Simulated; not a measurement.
Runs of the program on CsLiCr2Te2S3. Symmetry: P3m1, No. 156, trigonal system. Conventional cell: a = 3.604 Å, b = 3.604 Å, c = 19.067 Å, α = 90.00°, β = 90.00°, γ = 120.00°. Around Cs (site symmetry 3m) lie 3 S at 3.38 Å and 6 Cs at 3.60 Å and 3 Te at 3.77 Å. Li (site symmetry 3m) has 6 S at 2.63 to 2.66 Å as nearest neighbours. Around Cr (site symmetry 3m) lie 3 S at 2.40 Å and 3 Te at 2.74 Å. Cr (site symmetry 3m) is surrounded by 6 S at 2.43 to 2.45 Å. Te (site symmetry 3m) has 6 Te at 3.60 Å and 3 Cs at 3.77 Å as nearest neighbours. Te (site symmetry 3m) is surrounded by 3 Cr at 2.74 Å. S (site symmetry 3m) has 3 Cr at 2.45 Å and 3 Li at 2.63 Å as nearest neighbours. S (site symmetry 3m) has 3 Cr at 2.40 Å and 3 Li at 2.66 Å as nearest neighbours. The cell was built by a generator and needn't be a form met in nature.

```tsv
task	level	potentials or basis	cell	k mesh	cutoff (eV)	points for each segment of the path	target pressure (GPa)	mesh quality	gap on the mesh (eV)	pressure (GPa)	moment (μB)	relaxed volume (Å³/atom)	largest force (eV/Å)
band structure	BLYP	built-in PAW	as given	9 × 9 × 2	420	10	-	not flagged	none	(c)	5.65	-	0.30
relaxation of cell and atoms	RPBE	built-in PAW	relaxed	6 × 6 × 1	420	-	-	not flagged	none	0.0	5.73	26.54	-
relaxation of cell and atoms	BLYP	built-in PAW	relaxed	6 × 6 × 1	420	-	-	not flagged	none	0.0	5.68	28.46	-
relaxation of cell and atoms	PBE	built-in PAW	relaxed to 10 GPa	6 × 6 × 1	420	-	10	not flagged	none	10.0	5.73	-	0.01
single point	PBE	SPMS NC	as given	9 × 9 × 2	871	-	-	not flagged	none	(d)	5.65	-	0.04
band structure	RPBE	built-in PAW	as given	9 × 9 × 2	420	10	-	not flagged	none	(a)	5.65	-	0.14
relaxation of cell and atoms	PBE+D4	built-in PAW	relaxed	6 × 6 × 1	420	-	-	not flagged	none	0.0	5.68	21.75	0.01
relaxation of cell and atoms	PBE	built-in PAW	relaxed to 20 GPa	6 × 6 × 1	420	-	20	not flagged	none	20.0	(b)	-	-
single point	HSE03	built-in PAW	as given	4 × 4 × 1	420	-	-	coarse	none	-0.4	5.69	-	0.25
```

Alike in all rows: spin collinear, ferromagnetic start; smearing fermi-dirac 0.05 eV.

Task: Estimate the missing entries.

Result: (a) 2.1; (b) 5.30; (c) 3.7; (d) 0.3.

Caveats: some runs use coarse meshes; only a ferromagnetic start was run, and an antiferromagnetic order may lie lower in energy; the PAW data sets come from PBE, with cores solved anew for the run's functional, which leaves a small shift of forces and pressure (some runs); the plane-wave basis is chosen anew once the cell has moved, so the energies of steps on either side of that aren't comparable (some runs); the volume moved by over 15 % (some runs); spin-orbit coupling is left out, which moves the levels of the heavy elements (some runs); pairwise dispersion overbinds metals, which lowers pressure and volume (some runs); the magnetic or orbital state may not be the lowest (some runs).

A k mesh can miss the band edges, and the runs leave out spin-orbit coupling on Cs, Te.

A gap of «none» marks a metal or a gap under the smearing width.

Timing: 9 timed runs behind this (inputs of 9 atoms) took 17 to 86 s of wall time each (median 26 s), on 8 threads of various AMD EPYC and Intel Xeon processors. For example: RPBE band structure, 17 s; PBE single point, 18 s; RPBE cell relaxation, 24 s; PBE+D4 cell relaxation, 26 s; HSE03 single point, 59 s; BLYP cell relaxation, 86 s. Launch command: `dft run input.yaml --threads 8 --pin off --max-ram 20480MiB --backend cpu --events-out ev --progress --plain --runs-dir out`. The times give a sense of scale, and aren't a controlled comparison. The hosts were shared, so the times are rough. The program was a development build.
